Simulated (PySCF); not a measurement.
# C₅H₉N₂O₃Tc: NMR shieldings, spin-spin couplings

Wanted: NMR shieldings, spin-spin couplings for C₅H₉N₂O₃Tc (`[H][Tc]1(<-[C-]#[O+])(<-[C-]#[O+])(<-[C-]#[O+])<-[NH2]CC[NH2]->1`).

Computed with PySCF 2.14.0 and routines of our own; the level stands in each step. Atoms count from 0.

## 1. The starting structure

20 atoms, charge 0, multiplicity 1; geometry from: GFN2-xTB.

## 2. NMR shieldings: PBE/pcJ-1 Tc:dyall-v2z, non-relativistic

Job settings and geometry (Å):

```
{"job": {"kind": "hnmr", "xc": "PBE", "basis": {"default": "pcJ-1", "Tc": "dyall-v2z"}, "rel": "nr"}, "charge": 0, "multiplicity": 1}
Tc    -0.861680    -0.844230     0.136310
H     -0.765000    -0.711890     1.754320
C     -0.822030    -0.837860    -1.793720
O     -0.844030    -0.866600    -2.945410
N      1.435700    -0.571750     0.183140
C      1.775160     0.799470    -0.195060
C      0.827580     1.759520     0.527090
N     -0.551970     1.459140     0.141520
H      1.710580    -0.737540     1.151230
H      1.951730    -1.235930    -0.391290
H      2.815360     1.054720     0.052090
H      1.644020     0.904730    -1.277710
H      0.921600     1.601520     1.606020
H      1.107500     2.797680     0.299740
H     -0.751820     1.862170    -0.773290
H     -1.199820     1.881870     0.803770
C     -2.778250    -0.835340     0.157410
O     -3.936560    -0.803090     0.163030
C     -0.860000    -2.759390     0.189050
O     -0.818070    -3.917190     0.211780
```

Level: PBE/pcJ-1 Tc:dyall-v2z GIAO NMR shielding, non-relativistic, Gaussian nuclei, gas phase.

Started as:

```
$ OMP_NUM_THREADS=1 python heavy_run.py task.json out
```

The driver reads the jobs from task.json and runs them one after another.

The program printed:

```text
non-relativistic SCF
coarse grid: 82104 points
cycle   1  E = -4732.9660074461  dE = -6.621e+01  |g| = 6.910e+00  |ddm| = 4.481e+00
cycle   2  E = -4672.4939053415  dE =  6.047e+01  |g| = 1.823e+01  |ddm| = 2.233e+01
cycle   3  E = -4734.0992387837  dE = -6.161e+01  |g| = 4.584e+00  |ddm| = 2.123e+01
cycle   4  E = -4731.9332492949  dE =  2.166e+00  |g| = 5.031e+00  |ddm| = 6.040e+00
cycle   5  E = -4736.6567966734  dE = -4.724e+00  |g| = 1.733e+00  |ddm| = 5.039e+00
cycle   6  E = -4736.9415575081  dE = -2.848e-01  |g| = 1.219e+00  |ddm| = 1.467e+00
cycle   7  E = -4737.1923389908  dE = -2.508e-01  |g| = 2.081e-01  |ddm| = 8.378e-01
cycle   8  E = -4737.1940111370  dE = -1.672e-03  |g| = 2.005e-01  |ddm| = 2.760e-01
cycle   9  E = -4737.2006031335  dE = -6.592e-03  |g| = 8.202e-02  |ddm| = 1.011e-01
cycle  10  E = -4737.2017956964  dE = -1.193e-03  |g| = 2.286e-02  |ddm| = 4.701e-02
cycle  11  E = -4737.2018853236  dE = -8.963e-05  |g| = 7.898e-03  |ddm| = 1.460e-02
cycle  12  E = -4737.2018962670  dE = -1.094e-05  |g| = 1.820e-03  |ddm| = 4.857e-03
cycle  13  E = -4737.2018968691  dE = -6.020e-07  |g| = 7.861e-04  |ddm| = 1.435e-03
final grid: 174224 points
cycle  14  E = -4737.2018386580  dE =  1.943e-06  |g| = 3.578e-03  |ddm| = 5.217e-03
cycle  15  E = -4737.2017691650  dE =  6.949e-05  |g| = 2.003e-02  |ddm| = 1.265e-02
cycle  16  E = -4737.2018399612  dE = -7.080e-05  |g| = 2.201e-03  |ddm| = 1.086e-02
cycle  17  E = -4737.2018410732  dE = -1.112e-06  |g| = 2.179e-04  |ddm| = 1.569e-03
cycle  18  E = -4737.2018410788  dE = -5.585e-09  |g| = 1.504e-04  |ddm| = 2.196e-04
cycle  19  E = -4737.2018410823  dE = -3.531e-09  |g| = 6.629e-05  |ddm| = 1.070e-04
converged SCF energy = -4737.2018410823
check of the scalar solution
cycle   1  E = -4737.2018410824  dE = -4.737e+03  |FDS-SDF| = 6.629e-05
cycle   2  E = -4737.2018410772  dE =  5.180e-09  |FDS-SDF| = 1.819e-04
cycle   3  E = -4737.2018410831  dE = -5.944e-09  |FDS-SDF| = 1.885e-05
converged, E = -4737.2018410831

Field gradients (au) and densities at the nuclei (bohr^-3)
atom        Vxx        Vyy        Vzz        centre      nuclear mean
  0 Tc     1.2773     1.3354    -2.6127      55151.095      55007.317
  1 H     -0.0757    -0.0779     0.1536          0.432          0.432
  2 C      0.3058     0.3255    -0.6312        126.358        126.355
  3 O      0.0417     0.1002    -0.1419        309.415        309.401
  4 N      0.2707     0.4632    -0.7339        203.381        203.375
  5 C     -0.0883    -0.1509     0.2392        125.459        125.457
  6 C     -0.0828    -0.1601     0.2429        125.458        125.455
  7 N      0.2723     0.4625    -0.7348        203.381        203.375
  8 H     -0.1556    -0.2062     0.3618          0.479          0.479
  9 H     -0.1611    -0.2072     0.3683          0.479          0.479
 10 H     -0.1321    -0.1458     0.2779          0.487          0.487
 11 H     -0.1329    -0.1478     0.2807          0.487          0.487
 12 H     -0.1327    -0.1488     0.2816          0.487          0.487
 13 H     -0.1318    -0.1464     0.2783          0.487          0.487
 14 H     -0.1590    -0.2054     0.3644          0.481          0.481
 15 H     -0.1598    -0.2083     0.3681          0.478          0.478
 16 C      0.2938     0.3099    -0.6037        126.294        126.292
 17 O     -0.0174    -0.0608     0.0782        309.410        309.397
 18 C      0.2915     0.3109    -0.6024        126.293        126.291
 19 O     -0.0173    -0.0659     0.0832        309.409        309.396

Core orbital energies (eV)
atom   shell        mean    spread
  0 Tc 1s       -20314.699   0.000
  0 Tc 2s        -2844.191   0.000
  0 Tc 3s         -490.400   0.000
  0 Tc 4s          -65.543   0.000
  0 Tc 2p        -2625.668   0.050
  0 Tc 3p         -405.526   0.083
  0 Tc 4p          -40.995   0.220
  0 Tc 3d         -249.734   0.146

Shielding tensors (ppm)
atom      isotropic    diamagn.    paramagn.     s11        s22        s33       span
  0 Tc     -306.53     4139.42    -4445.95    -602.72    -274.71     -42.17     560.55
  1 H        33.16       33.20       -0.03      31.46      33.30      34.73       3.27
  2 C       -21.73      255.01     -276.74    -163.88    -161.10     259.80     423.69
  3 O       -49.09      405.46     -454.55    -260.41    -240.31     353.44     613.85
  4 N       234.35      314.69      -80.34     188.06     228.05     286.94      98.88
  5 C       130.78      243.79     -113.01     109.96     131.54     150.83      40.86
  6 C       131.71      243.31     -111.60     109.05     134.86     151.22      42.16
  7 N       232.74      314.46      -81.71     192.08     233.05     273.11      81.03
  8 H        28.52       30.97       -2.45      20.21      26.58      38.75      18.54
  9 H        29.68       30.72       -1.04      21.98      26.66      40.39      18.41
 10 H        28.40       28.65       -0.25      22.75      26.47      35.99      13.24
 11 H        29.00       30.06       -1.07      25.60      27.13      34.26       8.66
 12 H        28.90       29.36       -0.46      24.93      26.83      34.93       9.99
 13 H        28.42       28.49       -0.07      22.64      26.53      36.10      13.46
 14 H        29.63       31.19       -1.56      22.29      27.39      39.22      16.93
 15 H        28.69       30.41       -1.72      20.49      26.02      39.57      19.08
 16 C       -44.12      255.77     -299.90    -195.50    -190.49     253.61     449.11
 17 O       -93.74      403.24     -496.99    -315.26    -278.62     312.64     627.89
 18 C       -44.27      255.82     -300.09    -195.23    -191.46     253.89     449.12
 19 O       -92.68      403.26     -495.95    -316.82    -275.88     314.65     631.47
```

Wall time 2.7 min (1 thread of Intel Xeon Platinum 8259CL at 2.50GHz, shared host); peak memory 2.4 GiB.

## 3. Spin-spin couplings: PBE/pcJ-1 Tc:dyall-v2z, non-relativistic

Settings changed since step 2:

```diff
@@ -1,2 +1,2 @@
-{"job": {"kind": "hnmr", "xc": "PBE", "basis": {"default": "pcJ-1", "Tc": "dyall-v2z"}, "rel": "nr"}, "charge": 0, "multiplicity": 1}
+{"job": {"kind": "hj", "xc": "PBE", "basis": {"default": "pcJ-1", "Tc": "dyall-v2z"}, "rel": "nr", "atoms": [0]}, "charge": 0, "multiplicity": 1}
 Tc    -0.861680    -0.844230     0.136310
```

Level: PBE/pcJ-1 Tc:dyall-v2z indirect spin-spin coupling, non-relativistic, Gaussian nuclei, gas phase.

The program printed:

```text
non-relativistic SCF
coarse grid: 82104 points
cycle   1  E = -4732.9660074461  dE = -6.621e+01  |g| = 6.910e+00  |ddm| = 4.481e+00
cycle   2  E = -4672.4939053415  dE =  6.047e+01  |g| = 1.823e+01  |ddm| = 2.233e+01
cycle   3  E = -4734.0992387837  dE = -6.161e+01  |g| = 4.584e+00  |ddm| = 2.123e+01
cycle   4  E = -4731.9332492949  dE =  2.166e+00  |g| = 5.031e+00  |ddm| = 6.040e+00
cycle   5  E = -4736.6567966734  dE = -4.724e+00  |g| = 1.733e+00  |ddm| = 5.039e+00
cycle   6  E = -4736.9415575081  dE = -2.848e-01  |g| = 1.219e+00  |ddm| = 1.467e+00
cycle   7  E = -4737.1923389908  dE = -2.508e-01  |g| = 2.081e-01  |ddm| = 8.378e-01
cycle   8  E = -4737.1940111370  dE = -1.672e-03  |g| = 2.005e-01  |ddm| = 2.760e-01
cycle   9  E = -4737.2006031335  dE = -6.592e-03  |g| = 8.202e-02  |ddm| = 1.011e-01
cycle  10  E = -4737.2017956964  dE = -1.193e-03  |g| = 2.286e-02  |ddm| = 4.701e-02
cycle  11  E = -4737.2018853236  dE = -8.963e-05  |g| = 7.898e-03  |ddm| = 1.460e-02
cycle  12  E = -4737.2018962670  dE = -1.094e-05  |g| = 1.820e-03  |ddm| = 4.857e-03
cycle  13  E = -4737.2018968691  dE = -6.020e-07  |g| = 7.861e-04  |ddm| = 1.435e-03
final grid: 174224 points
cycle  14  E = -4737.2018386580  dE =  1.943e-06  |g| = 3.578e-03  |ddm| = 5.217e-03
cycle  15  E = -4737.2017691650  dE =  6.949e-05  |g| = 2.003e-02  |ddm| = 1.265e-02
cycle  16  E = -4737.2018399612  dE = -7.080e-05  |g| = 2.201e-03  |ddm| = 1.086e-02
cycle  17  E = -4737.2018410732  dE = -1.112e-06  |g| = 2.179e-04  |ddm| = 1.569e-03
cycle  18  E = -4737.2018410788  dE = -5.585e-09  |g| = 1.504e-04  |ddm| = 2.196e-04
cycle  19  E = -4737.2018410823  dE = -3.531e-09  |g| = 6.629e-05  |ddm| = 1.070e-04
converged SCF energy = -4737.2018410823
two-component SCF
cycle   1  E = -4737.2018410824  dE = -4.737e+03  |FDS-SDF| = 6.629e-05
cycle   2  E = -4737.2018410772  dE =  5.173e-09  |FDS-SDF| = 1.819e-04
cycle   3  E = -4737.2018410831  dE = -5.904e-09  |FDS-SDF| = 1.885e-05
converged, E = -4737.2018410831

Indirect spin-spin couplings
  i        j     bonds      J/Hz   K/1e19 T2/J   anisotropy/Hz
  0  99Tc   1   1H    1        4.61        1.70       -18.8
  0  99Tc   2  13C    1      200.81      293.93       154.7
  0  99Tc   3  17O    2      -26.12       70.91       -98.3
  0  99Tc   4  15N    1      -26.02       94.45       -39.8
  0  99Tc   5  13C    2       -0.94       -1.38         1.8
  0  99Tc   6  13C    2        0.13        0.20        -1.7
  0  99Tc   7  15N    1      -25.75       93.48       -40.1
  0  99Tc   8   1H    2       -7.81       -2.87        11.1
  0  99Tc   9   1H    2       -0.56       -0.21         8.1
  0  99Tc  10   1H    3        7.54        2.77         3.3
  0  99Tc  11   1H    3        1.54        0.57        -3.5
  0  99Tc  12   1H    3        0.79        0.29        -4.4
  0  99Tc  13   1H    3        7.77        2.86         3.7
  0  99Tc  14   1H    2       -4.45       -1.64         7.6
  0  99Tc  15   1H    2       -3.31       -1.22        10.4
  0  99Tc  16  13C    1      297.79      435.87       145.7
  0  99Tc  17  17O    2      -19.70       53.47      -113.0
  0  99Tc  18  13C    1      299.54      438.43       144.9
  0  99Tc  19  17O    2      -19.59       53.17      -113.0
```

It took 2.1 min on 1 thread of Intel Xeon Platinum 8259CL at 2.50GHz, shared host; peak memory 2.4 GiB.

## 4. NMR shieldings: PBE/pcJ-1 Tc:dyall-v2z, spin-free

Settings changed since step 3:

```diff
@@ -1,2 +1,2 @@
-{"job": {"kind": "hj", "xc": "PBE", "basis": {"default": "pcJ-1", "Tc": "dyall-v2z"}, "rel": "nr", "atoms": [0]}, "charge": 0, "multiplicity": 1}
+{"job": {"kind": "hnmr", "xc": "PBE", "basis": {"default": "pcJ-1", "Tc": "dyall-v2z"}, "rel": "sf"}, "charge": 0, "multiplicity": 1}
 Tc    -0.861680    -0.844230     0.136310
```

With the program's defaults for keys left out, this is: PBE/pcJ-1 Tc:dyall-v2z GIAO NMR shielding, spin-free X2C, Gaussian nuclei, gas phase.

The program printed:

```text
spin-free SCF
coarse grid: 82104 points
cycle   1  E = -4812.3168434166  dE =  4.119e+00  |g| = 3.963e+00  |ddm| = 4.218e+00
cycle   2  E = -4755.1021106451  dE =  5.721e+01  |g| = 1.705e+01  |ddm| = 2.428e+01
cycle   3  E = -4806.3146355524  dE = -5.121e+01  |g| = 7.801e+00  |ddm| = 1.925e+01
cycle   4  E = -4809.8751853381  dE = -3.561e+00  |g| = 5.721e+00  |ddm| = 3.614e+00
cycle   5  E = -4813.8805357028  dE = -4.005e+00  |g| = 3.613e+00  |ddm| = 2.403e+00
cycle   6  E = -4815.7513403120  dE = -1.871e+00  |g| = 1.388e+00  |ddm| = 1.868e+00
cycle   7  E = -4815.7119124751  dE =  3.943e-02  |g| = 1.362e+00  |ddm| = 9.215e-01
cycle   8  E = -4815.9646069051  dE = -2.527e-01  |g| = 7.278e-01  |ddm| = 5.165e-01
cycle   9  E = -4816.0526945082  dE = -8.809e-02  |g| = 2.279e-01  |ddm| = 3.578e-01
cycle  10  E = -4816.0447806086  dE =  7.914e-03  |g| = 3.014e-01  |ddm| = 2.878e-01
cycle  11  E = -4816.0614390573  dE = -1.666e-02  |g| = 2.969e-02  |ddm| = 1.728e-01
cycle  12  E = -4816.0616072987  dE = -1.682e-04  |g| = 8.927e-03  |ddm| = 2.401e-02
cycle  13  E = -4816.0616191351  dE = -1.184e-05  |g| = 5.804e-03  |ddm| = 1.031e-02
cycle  14  E = -4816.0616276685  dE = -8.533e-06  |g| = 7.392e-04  |ddm| = 4.664e-03
final grid: 174224 points
cycle  15  E = -4816.0613261538  dE = -1.601e-06  |g| = 2.620e-03  |ddm| = 4.932e-03
cycle  16  E = -4816.0613185779  dE =  7.576e-06  |g| = 6.551e-03  |ddm| = 4.854e-03
cycle  17  E = -4816.0613242953  dE = -5.717e-06  |g| = 3.768e-03  |ddm| = 5.296e-03
cycle  18  E = -4816.0613259461  dE = -1.651e-06  |g| = 2.160e-03  |ddm| = 2.737e-03
cycle  19  E = -4816.0613267389  dE = -7.928e-07  |g| = 3.693e-04  |ddm| = 1.208e-03
cycle  20  E = -4816.0613267642  dE = -2.535e-08  |g| = 9.079e-05  |ddm| = 2.754e-04
cycle  21  E = -4816.0613267661  dE = -1.868e-09  |g| = 2.392e-05  |ddm| = 7.573e-05
converged SCF energy = -4816.0613267661
check of the scalar solution
cycle   1  E = -4816.0613267661  dE = -4.816e+03  |FDS-SDF| = 2.392e-05
cycle   2  E = -4816.0613267651  dE =  1.017e-09  |FDS-SDF| = 6.867e-05
converged, E = -4816.0613267651

Field gradients (au) and densities at the nuclei (bohr^-3)
atom        Vxx        Vyy        Vzz        centre      nuclear mean
  0 Tc     1.4018     1.4646    -2.8665      98640.985      96955.178
  1 H     -0.0771    -0.0793     0.1564          0.434          0.434
  2 C      0.3007     0.3216    -0.6222        126.923        126.920
  3 O      0.0301     0.0924    -0.1225        312.012        312.001
  4 N      0.2629     0.4565    -0.7193        204.678        204.673
  5 C     -0.0884    -0.1525     0.2408        126.039        126.037
  6 C     -0.0831    -0.1612     0.2443        126.038        126.036
  7 N      0.2643     0.4558    -0.7201        204.678        204.673
  8 H     -0.1555    -0.2056     0.3612          0.479          0.479
  9 H     -0.1611    -0.2066     0.3676          0.479          0.479
 10 H     -0.1319    -0.1457     0.2776          0.487          0.487
 11 H     -0.1327    -0.1476     0.2803          0.487          0.487
 12 H     -0.1326    -0.1487     0.2813          0.487          0.487
 13 H     -0.1317    -0.1463     0.2780          0.487          0.487
 14 H     -0.1589    -0.2048     0.3637          0.481          0.481
 15 H     -0.1598    -0.2076     0.3675          0.478          0.478
 16 C      0.2906     0.3063    -0.5968        126.862        126.860
 17 O     -0.0032    -0.0659     0.0691        312.009        311.998
 18 C      0.2881     0.3074    -0.5955        126.861        126.858
 19 O     -0.0026    -0.0721     0.0748        312.008        311.998
without picture change
  0 Tc                          -2.9627                    193944.033

Core orbital energies (eV)
atom   shell        mean    spread
  0 Tc 1s       -20832.752   0.000
  0 Tc 2s        -2969.575   0.000
  0 Tc 3s         -514.411   0.000
  0 Tc 4s          -69.885   0.000
  0 Tc 2p        -2658.100   0.047
  0 Tc 3p         -412.050   0.084
  0 Tc 4p          -42.119   0.237
  0 Tc 3d         -246.088   0.144

vertical triplet (scalar unrestricted SCF): 3.372 eV

Shielding tensors (ppm)
atom      isotropic    diamagn.    paramagn.     s11        s22        s33       span
  0 Tc     -210.51     4166.78    -4377.30    -483.81    -196.40      48.67     532.48
  1 H        33.29       33.42       -0.13      31.67      33.38      34.82       3.15
  2 C       -20.95      254.73     -275.68    -161.84    -159.36     258.34     420.18
  3 O       -46.48      405.45     -451.93    -254.65    -234.56     349.77     604.42
  4 N       233.48      314.62      -81.14     188.08     227.58     284.76      96.68
  5 C       130.84      243.93     -113.09     110.00     131.48     151.04      41.04
  6 C       131.79      243.46     -111.67     109.11     134.83     151.43      42.32
  7 N       232.04      314.39      -82.34     192.17     232.40     271.55      79.38
  8 H        28.48       30.99       -2.51      20.15      26.53      38.76      18.61
  9 H        29.60       30.73       -1.14      21.87      26.61      40.31      18.45
 10 H        28.40       28.67       -0.27      22.76      26.45      35.98      13.22
 11 H        28.99       30.10       -1.11      25.57      27.11      34.28       8.71
 12 H        28.90       29.40       -0.51      24.91      26.82      34.96      10.06
 13 H        28.42       28.51       -0.09      22.64      26.52      36.09      13.44
 14 H        29.55       31.21       -1.67      22.13      27.34      39.17      17.04
 15 H        28.65       30.42       -1.78      20.40      25.99      39.55      19.15
 16 C       -42.78      255.49     -298.27    -193.23    -187.47     252.36     445.58
 17 O       -90.28      403.20     -493.48    -307.44    -272.50     309.10     616.53
 18 C       -42.93      255.54     -298.47    -193.02    -188.45     252.68     445.70
 19 O       -89.21      403.23     -492.44    -309.08    -269.83     311.29     620.37
```

It took 4.9 min on 1 thread of Intel Xeon Platinum 8259CL at 2.50GHz, shared host; peak memory 2.5 GiB.

## 5. Shieldings side by side

```csv
run,Tc0,O19,O17,O3,C16,C18,N4,time
"step 2, PBE/pcJ-1 Tc:dyall-v2z, non-relativistic",-306.5,-92.7,-93.7,-49.1,-44.1,-44.3,234.3,2.7 min
"step 4, PBE/pcJ-1 Tc:dyall-v2z, spin-free",-210.5,-89.2,-90.3,-46.5,-42.8,-42.9,233.5,4.9 min
```

## 6. What came out

```
                                                                   quantity                                                                                                                   value
              shieldings (step 2, PBE/pcJ-1 Tc:dyall-v2z, non-relativistic)  Tc0 -306.5, C2 -21.7, O3 -49.1, N4 234.3, C5 130.8, C6 131.7, N7 232.7, C16 -44.1, O17 -93.7, C18 -44.3, O19 -92.7 ppm
largest reduced coupling (step 3, PBE/pcJ-1 Tc:dyall-v2z, non-relativistic)                                                                                Tc0–C18: J = 299.5 Hz, K = 438·10¹⁹ T²/J
                     shieldings (step 4, PBE/pcJ-1 Tc:dyall-v2z, spin-free)  Tc0 -210.5, C2 -21.0, O3 -46.5, N4 233.5, C5 130.8, C6 131.8, N7 232.0, C16 -42.8, O17 -90.3, C18 -42.9, O19 -89.2 ppm
```

In words: Couplings to heavy atoms from non-relativistic runs lack large relativistic terms. Tc0 moves most between the runs, by 96 ppm; the labels say what changes from run to run. No run holds spin-orbit coupling, which is large for shieldings at and beside heavy atoms. The geometry comes from tight binding, which is rough for metal atoms, and these values hang on it.
